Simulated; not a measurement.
# SiB2Ir2: a trial structure relaxed, part 2 of 3

Aim: relax SiB2Ir2 from this start, YAl2Si2 type (P-3m1, No. 164), and see where it ends.

DFT PBE, scalar-relativistic, plane waves, PAW.

## 3. A loose first relaxation

The input, input.yaml:

```yaml
crystal:
  lattice:
    - [3.5499657296, 0.0, 0.0]
    - [-1.7749828648, 3.0743605043, 0.0]
    - [0.0, 0.0, 5.5690861007]
  atoms:
    - { symbol: Si, position: [0.0, 0.0, 0.0] }
    - { symbol: B, position: [0.3333333333, 0.6666666667, 0.6444] }
    - { symbol: B, position: [0.6666666667, 0.3333333333, 0.3556] }
    - { symbol: Ir, position: [0.3333333333, 0.6666666667, 0.2599] }
    - { symbol: Ir, position: [0.6666666667, 0.3333333333, 0.7401] }
basis:
  ecutwfc: 420
kpoints:
  mp_grid: { grid: [6, 6, 4] }
hamiltonian:
  xc: pbe
scf:
  occupations: { method: gaussian, width: 0.1 }
  lower_state_search: "off"
output:
  forces: true
  stress: true
  eigenvalues: true
relax:
  adjacent_minimum: "off"
  f_tol: 0.04
  max_steps: 70
  cell: { stress_tol: 0.4 }
```

Launch:

```console
dft run input.yaml --threads 1 --pin off --max-ram 2560MiB --backend cpu --events-out ev --progress --plain --runs-dir out
```

Log:

```text
Warning: RAYON_NUM_THREADS=1 ignored (pool sized by the plan → 1); use --threads N
Engine: dft, x86_64-unknown-linux-gnu
Pseudopotentials: kind: paw
Pseudopotential: Si, paw, valence charge 4, recommended cutoff 420 eV (normal), Si.paw
Pseudopotential: B, paw, valence charge 3, recommended cutoff 420 eV (normal), B.paw
Pseudopotential: Ir, paw, valence charge 17, recommended cutoff 420 eV (normal), Ir.paw
Functional definition: PBE
  parameter kappa = 0.804
  parameter beta = 0.06672455060314922
  exchange = pbe_x(kappa = kappa, mu = beta*pi^2/3)
  correlation = pbe_c(beta = beta)
Crystal: 5 atoms, lattice volume = 60.780 Å³
Basis set: ecut = 420 eV, 1153 PW (Γ), exchange–correlation on 48×48×80 points (8 copies of the dense FFT grid, shifted against one another)
Bands: 27, of which v1, the nominal top of the filled ones, is band 22 counted from 1 (21 counted from 0)
Symmetry: 12 space group operations
Space group: P-3m1 (ITA 164), of the structure as read, at distance tolerance 3.9e-5 Å
k-points: 24 of 144
Non-local potential: Si, projectors of the file, l = 0: 2, l = 1: 2, l = 2: 2
Non-local potential: B, projectors of the file, l = 0: 2, l = 1: 2, l = 2: 1
Non-local potential: Ir, projectors of the file, l = 0: 3, l = 1: 2, l = 2: 2, l = 3: 1
PAW form: soft (Blöchl's): semilocal exchange-correlation on the pseudo side does not see the compensation charge
PAW one-centre angular grid: Si, 110 points (default); XC on 64 Gauss nodes
PAW one-centre angular grid: B, 110 points (default); XC on 64 Gauss nodes
PAW one-centre angular grid: Ir, 590 points (default); XC on 64 Gauss nodes
Initial density: superposition of atomic densities (neutral atoms: chi_scale 0, normalization atom), corrected by the library's trained network
Initial wavefunctions: pseudopotential atomic-orbital guess
Functional: x = pbe(κ = 0.804, μ = 0.2195149727645171), c = pbe(β = 0.06672455060314922)
SCF iter   1: F=—  HF=-24817.720863 eV  |F-HF|=—  |Δ(HF+E_count)|=         —  Δρ=7.72e-3  dr2=1.53e-2  ethr=1.77e-3  ⟨swp⟩=5.4  Hψ=2716  notcnv=0
preconditioner: auto → Kerker (q_TF=auto, 2.585 Å⁻¹)  [metal: Δε(μ)=0.050 eV  Ē_g=7.470 eV  σ=0.100 eV  W_gap=0.28  n_scr=22 (ndim 8)  ℏωp=25.2 eV  f_vac=0.003  D(μ)=3.03/eV (n_scr^D=22)]
SCF iter   2: F=—  HF=-24817.722012 eV  |F-HF|=—  |Δ(HF+E_count)|=   1.15e-3  Δρ=4.42e-3  dr2=5.13e-3  ethr=3.47e-5  ⟨swp⟩=1.8  Hψ=871  notcnv=0
SCF iter   3: F=—  HF=-24817.722942 eV  |F-HF|=—  |Δ(HF+E_count)|=   9.30e-4  Δρ=4.53e-4  dr2=1.33e-4  ethr=1.17e-5  ⟨swp⟩=2.1  Hψ=940  notcnv=0
SCF iter   4: F=—  HF=-24817.722999 eV  |F-HF|=—  |Δ(HF+E_count)|=   5.67e-5  Δρ=1.57e-4  dr2=2.89e-5  ethr=3.03e-7  ⟨swp⟩=2.3  Hψ=989  notcnv=0
SCF iter   5: F=—  HF=-24817.723031 eV  |F-HF|=—  |Δ(HF+E_count)|=   3.18e-5  Δρ=6.25e-5  dr2=4.41e-6  ethr=6.56e-8  ⟨swp⟩=2.1  Hψ=904  notcnv=0
SCF iter   6: F=—  HF=-24817.723032 eV  |F-HF|=—  |Δ(HF+E_count)|=   1.71e-6  Δρ=1.46e-5  dr2=1.77e-7  ethr=1.00e-8  ⟨swp⟩=2.0  Hψ=955  notcnv=0
SCF iter   7: F=-24817.723032 eV  HF=-24817.723032 eV  |F-HF|=1.52e-9  |Δ(HF+E_count)|=   9.96e-9  Δρ=3.49e-6  dr2=9.07e-9  ethr=2.27e-10  ⟨swp⟩=6.4  Hψ=2393  notcnv=0
SCF 1 converged in 7 iterations: F = -24817.723032 eV  dr2 = 9.07e-9
relax step   1: F+E_penalty+E_count = -24817.72303223 eV  Δ(F+E_penalty+E_count) = +0.000e0 eV  max|allowed force component| = 1.344e0 eV/Å  Δτ_max = 0.0000 Å  P = +8.069 GPa  Ω = 60.780 Å³  (7 SCF iters, dr2 threshold 1.00e-7 eV, accepted)
Crystal: 5 atoms, lattice volume = 63.964 Å³
Basis set: ecut = 420 eV, 1237 PW (Γ), exchange–correlation on 48×48×80 points (8 copies of the dense FFT grid, shifted against one another)
Initial density: handed on by an earlier stage of this run
Initial wavefunctions: those handed on with the density
iter 1 solved again at ethr=1.17e-4 eV; its pass at ethr=3.10e-3 eV (dr2=5.14e-2 eV) is discarded
SCF iter   1: F=—  HF=-24817.961682 eV  |F-HF|=—  |Δ(HF+E_count)|=         —  Δρ=8.80e-3  dr2=5.12e-2  ethr=1.17e-4  ⟨swp⟩=1.3  Hψ=3339  notcnv=0
preconditioner: auto → Kerker (q_TF=auto, 2.563 Å⁻¹)  [metal: Δε(μ)=0.045 eV  Ē_g=7.229 eV  σ=0.100 eV  W_gap=0.24  n_scr=22 (ndim 8)  ℏωp=24.6 eV  f_vac=0.000  D(μ)=3.22/eV (n_scr^D=34)]
SCF iter   2: F=—  HF=-24817.958150 eV  |F-HF|=—  |Δ(HF+E_count)|=   3.53e-3  Δρ=5.03e-3  dr2=1.91e-2  ethr=1.16e-4  ⟨swp⟩=1.0  Hψ=648  notcnv=0
SCF iter   3: F=—  HF=-24817.956299 eV  |F-HF|=—  |Δ(HF+E_count)|=   1.85e-3  Δρ=5.81e-4  dr2=2.23e-4  ethr=4.35e-5  ⟨swp⟩=2.1  Hψ=885  notcnv=0
SCF iter   4: F=—  HF=-24817.956281 eV  |F-HF|=—  |Δ(HF+E_count)|=   1.80e-5  Δρ=1.30e-4  dr2=1.90e-5  ethr=5.07e-7  ⟨swp⟩=2.5  Hψ=977  notcnv=0
SCF iter   5: F=—  HF=-24817.956285 eV  |F-HF|=—  |Δ(HF+E_count)|=   3.13e-6  Δρ=4.86e-5  dr2=2.49e-6  ethr=4.31e-8  ⟨swp⟩=2.6  Hψ=938  notcnv=0
SCF iter   6: F=-24817.956286 eV  HF=-24817.956286 eV  |F-HF|=8.28e-8  |Δ(HF+E_count)|=   1.22e-6  Δρ=1.28e-5  dr2=1.26e-7  ethr=1.14e-9  ⟨swp⟩=5.3  Hψ=2662  notcnv=0
SCF 2 converged in 6 iterations: F = -24817.956286 eV  dr2 = 1.26e-7
relax step   2: F+E_penalty+E_count = -24817.95628588 eV  Δ(F+E_penalty+E_count) = -2.333e-1 eV  max|allowed force component| = 1.956e-1 eV/Å  Δτ_max = 0.0773 Å  P = -1.337 GPa  Ω = 63.964 Å³  energy of the carried Pulay correction = -2.305e-3 eV  (6 SCF iters, dr2 threshold 5.00e-7 eV, accepted)
Crystal: 5 atoms, lattice volume = 63.848 Å³
Basis set: ecut = 420 eV, 1273 PW (Γ), exchange–correlation on 48×48×80 points (8 copies of the dense FFT grid, shifted against one another)
iter 1 solved again at ethr=2.27e-5 eV; its pass at ethr=3.10e-3 eV (dr2=9.97e-3 eV) is discarded
SCF iter   1: F=—  HF=-24817.998043 eV  |F-HF|=—  |Δ(HF+E_count)|=         —  Δρ=3.98e-3  dr2=9.99e-3  ethr=2.27e-5  ⟨swp⟩=1.2  Hψ=3739  notcnv=0
preconditioner: auto → Kerker (q_TF=auto, 2.564 Å⁻¹)  [metal: Δε(μ)=0.017 eV  Ē_g=7.265 eV  σ=0.100 eV  W_gap=0.09  n_scr=22 (ndim 8)  ℏωp=24.6 eV  f_vac=0.000  D(μ)=3.17/eV (n_scr^D=34)]
SCF iter   2: F=—  HF=-24817.996815 eV  |F-HF|=—  |Δ(HF+E_count)|=   1.23e-3  Δρ=2.28e-3  dr2=3.27e-3  ethr=2.27e-5  ⟨swp⟩=1.0  Hψ=649  notcnv=0
SCF iter   3: F=—  HF=-24817.996256 eV  |F-HF|=—  |Δ(HF+E_count)|=   5.59e-4  Δρ=2.44e-4  dr2=3.37e-5  ethr=7.44e-6  ⟨swp⟩=2.1  Hψ=883  notcnv=0
SCF iter   4: F=—  HF=-24817.996248 eV  |F-HF|=—  |Δ(HF+E_count)|=   7.93e-6  Δρ=6.05e-5  dr2=2.68e-6  ethr=7.67e-8  ⟨swp⟩=2.1  Hψ=967  notcnv=0
iter 5 did not close the SCF: its close was put off for the readings that it lacked (scf_convergence_deferred on its scf_iter line)
SCF iter   5: F=-24817.996249 eV  HF=-24817.996249 eV  |F-HF|=5.20e-8  |Δ(HF+E_count)|=   5.49e-7  Δρ=1.36e-5  dr2=2.76e-7  ethr=6.10e-9  ⟨swp⟩=2.3  Hψ=975  notcnv=0
SCF iter   6: F=-24817.996249 eV  HF=-24817.996249 eV  |F-HF|=7.00e-9  |Δ(HF+E_count)|=   4.60e-8  Δρ=4.34e-6  dr2=2.72e-8  ethr=6.28e-10  ⟨swp⟩=2.3  Hψ=2241  notcnv=0
SCF 3 converged in 6 iterations: F = -24817.996249 eV  dr2 = 2.72e-8
relax step   3: F+E_penalty+E_count = -24817.99624866 eV  Δ(F+E_penalty+E_count) = -3.996e-2 eV  max|allowed force component| = 2.387e-1 eV/Å  Δτ_max = 0.0180 Å  P = -0.209 GPa  Ω = 63.848 Å³  energy of the carried Pulay correction = -2.224e-3 eV  (6 SCF iters, dr2 threshold 5.00e-7 eV, accepted)
[... from here on, the SCF cycles and remarks between the steps are left out ...]
relax step   4: F+E_penalty+E_count = -24818.08142091 eV  Δ(F+E_penalty+E_count) = -8.517e-2 eV  max|allowed force component| = 1.998e-1 eV/Å  Δτ_max = 0.0443 Å  P = -0.398 GPa  Ω = 63.782 Å³  energy of the carried Pulay correction = -2.177e-3 eV  (6 SCF iters, dr2 threshold 5.00e-7 eV, accepted)
relax step   5: F+E_penalty+E_count = -24818.14160982 eV  Δ(F+E_penalty+E_count) = -6.019e-2 eV  max|allowed force component| = 5.347e-1 eV/Å  Δτ_max = 0.0786 Å  P = +0.565 GPa  Ω = 62.915 Å³  energy of the carried Pulay correction = -1.559e-3 eV  (6 SCF iters, dr2 threshold 5.00e-7 eV, accepted)
relax step   6: F+E_penalty+E_count = -24818.22483911 eV  Δ(F+E_penalty+E_count) = -8.323e-2 eV  max|allowed force component| = 4.708e-1 eV/Å  Δτ_max = 0.1231 Å  P = -1.859 GPa  Ω = 61.685 Å³  energy of the carried Pulay correction = -6.676e-4 eV  (6 SCF iters, dr2 threshold 5.00e-7 eV, accepted)
relax step   7: F+E_penalty+E_count = -24818.66450711 eV  Δ(F+E_penalty+E_count) = -4.397e-1 eV  max|allowed force component| = 8.947e-1 eV/Å  Δτ_max = 0.1686 Å  P = -4.187 GPa  Ω = 58.840 Å³  energy of the carried Pulay correction = +1.465e-3 eV  (7 SCF iters, dr2 threshold 5.00e-7 eV, accepted)
relax step   8: F+E_penalty+E_count = -24818.74806017 eV  Δ(F+E_penalty+E_count) = -8.355e-2 eV  max|allowed force component| = 1.858e0 eV/Å  Δτ_max = 0.0826 Å  P = -0.489 GPa  Ω = 55.489 Å³  energy of the carried Pulay correction = +4.112e-3 eV  (6 SCF iters, dr2 threshold 5.00e-7 eV, accepted)
relax step   9: F+E_penalty+E_count = -24818.24774077 eV  Δ(F+E_penalty+E_count) = +5.003e-1 eV  max|allowed force component| = 3.434e0 eV/Å  Δτ_max = 0.1931 Å  P = +18.877 GPa  Ω = 53.332 Å³  energy of the carried Pulay correction = +5.898e-3 eV  (7 SCF iters, dr2 threshold 5.00e-7 eV, rejected (line search))
relax step  10: F+E_penalty+E_count = -24818.92010365 eV  Δ(F+E_penalty+E_count) = -1.720e-1 eV  max|allowed force component| = 5.090e-1 eV/Å  Δτ_max = 0.0922 Å  P = -5.926 GPa  Ω = 57.201 Å³  energy of the carried Pulay correction = +2.741e-3 eV  (8 SCF iters, accepted)
relax step  11: F+E_penalty+E_count = -24818.85059648 eV  Δ(F+E_penalty+E_count) = +6.951e-2 eV  max|allowed force component| = 4.541e-1 eV/Å  Δτ_max = 0.0135 Å  P = +12.148 GPa  Ω = 54.029 Å³  energy of the carried Pulay correction = +5.313e-3 eV  (6 SCF iters, dr2 threshold 5.00e-7 eV, rejected (line search))
relax step  12: F+E_penalty+E_count = -24818.95619627 eV  Δ(F+E_penalty+E_count) = -3.609e-2 eV  max|allowed force component| = 1.326e-1 eV/Å  Δτ_max = 0.0068 Å  P = -0.190 GPa  Ω = 55.850 Å³  energy of the carried Pulay correction = +3.819e-3 eV  (7 SCF iters, accepted)
relax step  13: F+E_penalty+E_count = -24818.95698521 eV  Δ(F+E_penalty+E_count) = -7.889e-4 eV  max|allowed force component| = 7.050e-3 eV/Å  Δτ_max = 0.0042 Å  P = +0.004 GPa  Ω = 55.865 Å³  energy of the carried Pulay correction = +3.807e-3 eV  (6 SCF iters, dr2 threshold 5.00e-7 eV, accepted)
relax step  14: F+E_penalty+E_count = -24819.30185434 eV  Δ(F+E_penalty+E_count) = -3.449e-1 eV  max|allowed force component| = 4.646e-2 eV/Å  Δτ_max = 0.0000 Å  P = +6.557 GPa  Ω = 55.865 Å³  stress off target by 1.85e1 GPa  SCF on the basis re-selected at this cell (its energy is not comparable with the rows above)  (6 SCF iters)
relax step  15: F+E_penalty+E_count = -24819.37159326 eV  Δ(F+E_penalty+E_count) = -6.974e-2 eV  max|allowed force component| = 3.379e-2 eV/Å  Δτ_max = 0.0052 Å  P = +3.708 GPa  Ω = 56.208 Å³  energy of the carried Pulay correction = -4.043e-4 eV  (6 SCF iters, dr2 threshold 5.00e-7 eV, accepted)
relax step  16: F+E_penalty+E_count = -24819.40529257 eV  Δ(F+E_penalty+E_count) = -3.370e-2 eV  max|allowed force component| = 2.831e-2 eV/Å  Δτ_max = 0.0080 Å  P = -0.292 GPa  Ω = 56.768 Å³  energy of the carried Pulay correction = -1.044e-3 eV  (6 SCF iters, dr2 threshold 5.00e-7 eV, accepted)
relax step  17: F+E_penalty+E_count = -24819.40561489 eV  Δ(F+E_penalty+E_count) = -3.223e-4 eV  max|allowed force component| = 1.201e-2 eV/Å  Δτ_max = 0.0011 Å  P = -0.028 GPa  Ω = 56.727 Å³  energy of the carried Pulay correction = -9.967e-4 eV  (6 SCF iters, dr2 threshold 5.00e-7 eV, accepted)
Basis set: ecut = 420 eV, 1081 PW (Γ), exchange–correlation on 40×40×108 points (8 copies of the dense FFT grid, shifted against one another)
iter 1 solved again at ethr=2.00e-7 eV; its pass at ethr=3.10e-3 eV (dr2=8.79e-5 eV) is discarded
SCF iter   1: F=—  HF=-24819.406777 eV  |F-HF|=—  |Δ(HF+E_count)|=         —  Δρ=2.26e-4  dr2=1.57e-6  ethr=2.00e-7  ⟨swp⟩=3.0  Hψ=4227  notcnv=0
preconditioner: auto → Kerker (q_TF=auto, 2.615 Å⁻¹)  [metal: Δε(μ)=0.053 eV  Ē_g=8.185 eV  σ=0.100 eV  W_gap=0.29  n_scr=24 (ndim 8)  ℏωp=26.1 eV  f_vac=0.000  D(μ)=1.21/eV (n_scr^D=4)]
SCF iter   2: F=—  HF=-24819.406808 eV  |F-HF|=—  |Δ(HF+E_count)|=   3.13e-5  Δρ=1.15e-4  dr2=3.89e-7  ethr=3.56e-9  ⟨swp⟩=2.3  Hψ=884  notcnv=0
iter 3 did not close the SCF: its close was put off for the readings that it lacked (scf_convergence_deferred on its scf_iter line)
SCF iter   3: F=-24819.406821 eV  HF=-24819.406821 eV  |F-HF|=7.44e-9  |Δ(HF+E_count)|=   1.30e-5  Δρ=4.64e-6  dr2=2.67e-9  ethr=8.84e-10  ⟨swp⟩=2.3  Hψ=1183  notcnv=0
iter 4 did not close the SCF: its close was put off for the readings that it lacked (scf_convergence_deferred on its scf_iter line)
SCF iter   4: F=-24819.406821 eV  HF=-24819.406821 eV  |F-HF|=7.28e-12  |Δ(HF+E_count)|=   7.91e-9  Δρ=4.54e-7  dr2=6.92e-11  ethr=6.07e-12  ⟨swp⟩=2.5  Hψ=1212  notcnv=0
iter 5 did not close the SCF: its close was put off for the readings that it lacked (scf_convergence_deferred on its scf_iter line)
SCF iter   5: F=-24819.406821 eV  HF=-24819.406821 eV  |F-HF|=7.28e-12  |Δ(HF+E_count)|=  7.28e-12  Δρ=8.02e-8  dr2=4.92e-12  ethr=1.00e-12  ⟨swp⟩=1.0  Hψ=648  notcnv=0
iter 6 did not close the SCF: its close was put off for the readings that it lacked (scf_convergence_deferred on its scf_iter line)
SCF iter   6: F=-24819.406821 eV  HF=-24819.406821 eV  |F-HF|=3.64e-12  |Δ(HF+E_count)|=  1.09e-11  Δρ=1.24e-8  dr2=2.59e-13  ethr=1.00e-12  ⟨swp⟩=1.0  Hψ=648  notcnv=0
SCF iter   7: F=-24819.406821 eV  HF=-24819.406821 eV  |F-HF|=1.46e-11  |Δ(HF+E_count)|=  1.09e-11  Δρ=3.03e-9  dr2=5.31e-15  ethr=1.00e-12  ⟨swp⟩=1.0  Hψ=1392  notcnv=0
SCF 18 converged in 7 iterations: F = -24819.406821 eV  dr2 = 5.31e-15
relax step  18: F+E_penalty+E_count = -24819.40682136 eV  Δ(F+E_penalty+E_count) = -1.206e-3 eV  max|allowed force component| = 1.135e-2 eV/Å  Δτ_max = 0.0000 Å  P = -0.023 GPa  Ω = 56.727 Å³  stress off target by 3.62e-2 GPa  SCF on the basis re-selected at this cell (its energy is not comparable with the rows above)  (7 SCF iters)
basis re-selected at this cell: Δ(F+E_penalty+E_count) = -1.206e-3 eV, ΔP = +0.005 GPa vs the last step (what re-selecting the basis moved, of the pressure what is left beyond the Pulay correction that the steps carried, after the strain that the cell walked since its last selection, with what the two solves' SCF thresholds leave and, on support functions, any second-order correction that the steps lacked; it is no measure of the basis error at this ecutwfc). The dense FFT grid was sized anew with the basis: this SCF ran on 20×20×54 points, the steps before it on 20×20×50, so part of this shift can come from that change (see relax.cell in the input reference). This SCF's stress stands 3.62e-2 GPa from its target on what of the cell is left free (relax.cell.stress_tol is 4.00e-1 GPa) and its largest allowed force component is 1.13e-2 eV/Å (relax.f_tol is 4.00e-2 eV/Å): within both
SCF converged after 7 iterations
Free energy (F): -24819.406821 eV
Harris-Foulkes:  -24819.406821 eV  (|F-HF|=1.46e-11)
Internal energy: -24819.400752 eV  (E = F + TS)
E sigma→0 (E₀):  -24819.403787 eV
Entropy (-TS):   -0.006069 eV (-1.214 meV/atom)
Fermi energy:    18.480752 eV
--- Per-component energies (eV) ---
  E_band       = -310.137682
  E_kinetic    = 1388.443631
  E_local      = -3462.328742  (includes V_loc(G=0)·N_el)
  E_nonlocal   = 191.281779
  E_hartree    = 1385.244952
  E_xc         = -657.631607
  E_vxc        = -726.335688  (∫ρ·V_xc dr)
  E_paw        = -19116.666935  (= ΣΔE_a)
  E_vpaw       = -471.688679  (= ΣTr[D̂ρ^β])
  E_aug_tail   = 0.000113  (compensation charges beyond the density's cutoff)
  E_ewald      = -4547.743943
  E_smearing   = -0.006069  (= −TS)
  E_closure    = -0.000000  (closes the sum)
  Σ components = -24819.406821   (vs F -24819.406821, Δ=0.00e0)
--- Forces (eV/Å), atoms counted from 1 ---
  atom   1  Si     0.00000000     0.00000000     0.00000000
  atom   2  B      0.00000000    -0.00000000     0.01134789
  atom   3  B     -0.00000000     0.00000000    -0.01134789
  atom   4  Ir    -0.00000000     0.00000000     0.00205080
  atom   5  Ir     0.00000000    -0.00000000    -0.00205080
  max |Σ_I F_I| component: 3.70e-17 eV/Å
--- Stress (GPa, compression-positive) ---
       -0.036225       0.000000       0.000000
        0.000000      -0.036225      -0.000000
        0.000000      -0.000000       0.004370
  P = ⅓ Tr σ = -0.0227 GPa (-0.227 kbar)
--- Band table (eV; the first three rows and the last of 24) ---
  k-point 0: bands = ["-74.4943", "-74.4942", "-31.6347", "-31.6242", "-31.2045", "-31.2045", "-31.2037", "-31.2037", "4.0636", "6.8507", "8.1406", "10.9984", "13.7709", "13.7709", "13.8353", "14.2842", "14.2842", "15.0881", "15.5732", "15.5732", "16.1246", "16.1246", "21.1855", "21.1855", "22.0276", "23.5358", "24.4980"]
  k-point 1: bands = ["-74.4943", "-74.4942", "-31.6338", "-31.6251", "-31.2045", "-31.2045", "-31.2038", "-31.2038", "4.1771", "6.2661", "8.9165", "10.7640", "13.7516", "13.7516", "13.9336", "14.3054", "14.3054", "14.7980", "15.6107", "15.6107", "16.0888", "16.0888", "21.1085", "21.1085", "22.1835", "23.4715", "24.7255"]
  k-point 2: bands = ["-74.4943", "-74.4943", "-31.6327", "-31.6262", "-31.2044", "-31.2044", "-31.2038", "-31.2038", "4.3247", "5.8372", "9.8637", "10.1695", "13.7338", "13.7338", "14.1954", "14.3247", "14.3247", "14.3497", "15.6571", "15.6571", "16.0444", "16.0444", "21.0381", "21.0381", "22.3399", "23.4006", "24.9565"]
  k-point 23: bands = ["-74.4789", "-74.4789", "-31.5886", "-31.5886", "-31.3916", "-31.3916", "-31.3869", "-31.3856", "8.9207", "8.9207", "10.3101", "10.8695", "12.1330", "12.1330", "13.2336", "13.3729", "13.3729", "14.1421", "15.5944", "15.5944", "17.5915", "17.9368", "18.4623", "18.4623", "21.8479", "21.8479", "23.4726"]
--- Relaxed structure (16 steps of the walk, 14 accepted, 2 SCFs on fresh bases) ---
  F+E_penalty+E_count = -24819.40682136 eV   max|allowed force component| = 1.135e-2 eV/Å   (the final SCF, on the basis selected at the relaxed cell)
  cell:  # Å, volume = 56.7269 Å³
    - [2.947667279565625, -1.3969240861712092e-32, 8.374716039139027e-17]
    - [-1.4738336397828125, 2.5527547460079987, -4.1873580195695134e-17]
    - [1.3138018292045672e-16, 2.8826784606104614e-32, 7.53878122428555]
  atoms:
    - { symbol: Si, position: [4.473146710697723e-34, 2.474473396847376e-34, -6.22983176991558e-19] }
    - { symbol: B, position: [0.33333333333333326, 0.6666666666666665, 0.5570931559358359] }
    - { symbol: B, position: [0.6666666666666666, 0.33333333333333326, 0.4429068440641639] }
    - { symbol: Ir, position: [0.33333333333333326, 0.6666666666666665, 0.26530089999948364] }
    - { symbol: Ir, position: [0.6666666666666666, 0.33333333333333326, 0.7346991000005166] }
```

Wall time 53 s (1 thread of Intel Xeon Platinum 8259CL at 2.50GHz (Skylake/Cascade Lake), shared host); peak memory 0.41 GiB.

The steps of the relaxation:

| step | energy from step 1 (eV/cell) | largest force component (eV/Å) | pressure (GPa) | volume (Å³) |
| --- | --- | --- | --- | --- |
| 1 | 0.0000 | 1.3443 | 8.07 | 60.78 |
| 2 | -0.2333 | 0.1956 | -1.34 | 63.96 |
| 3 | -0.2732 | 0.2387 | -0.21 | 63.85 |
| 4 | -0.3584 | 0.1998 | -0.40 | 63.78 |
| 5 | -0.4186 | 0.5347 | 0.56 | 62.91 |
| 6 | -0.5018 | 0.4708 | -1.86 | 61.69 |
| 7 | -0.9415 | 0.8947 | -4.19 | 58.84 |
| 8 | -1.0250 | 1.8581 | -0.49 | 55.49 |
| 9 | -0.5247 | 3.4340 | 18.88 | 53.33 |
| 10 | -1.1971 | 0.5090 | -5.93 | 57.20 |
| 11 | -1.1276 | 0.4541 | 12.15 | 54.03 |
| 12 | -1.2332 | 0.1326 | -0.19 | 55.85 |
| 13 | -1.2340 | 0.0070 | 0.00 | 55.86 |
| 14 | -1.5788 | 0.0465 | 6.56 | 55.86 |
| 15 | -1.6486 | 0.0338 | 3.71 | 56.21 |
| 16 | -1.6823 | 0.0283 | -0.29 | 56.77 |
| 17 | -1.6826 | 0.0120 | -0.03 | 56.73 |
| 18 | -1.6838 | 0.0113 | -0.02 | 56.73 |

Step 1 is the start. Steps 14, 18 each repeat the geometry before them on a plane-wave basis chosen anew, so the energy can jump there without any move. Steps 9, 11 were tried and not accepted.

|  | before | after | change |
| --- | --- | --- | --- |
| a (Å) | 3.550 | 2.948 | -17.0 % |
| b (Å) | 3.550 | 2.948 | -17.0 % |
| c (Å) | 5.569 | 7.539 | +35.4 % |
| volume (Å³/atom) | 12.16 | 11.35 | -6.7 % |
| shortest distance (Å) | 2.118 | 1.907 | -9.9 % |
| space group (0.01 Å) | P-3m1 | P-3m1 | same |

Forces and stress were held to the start's 12 operations: a distortion of lower symmetry was not tested.

(Part 2 of 3 ends here.)
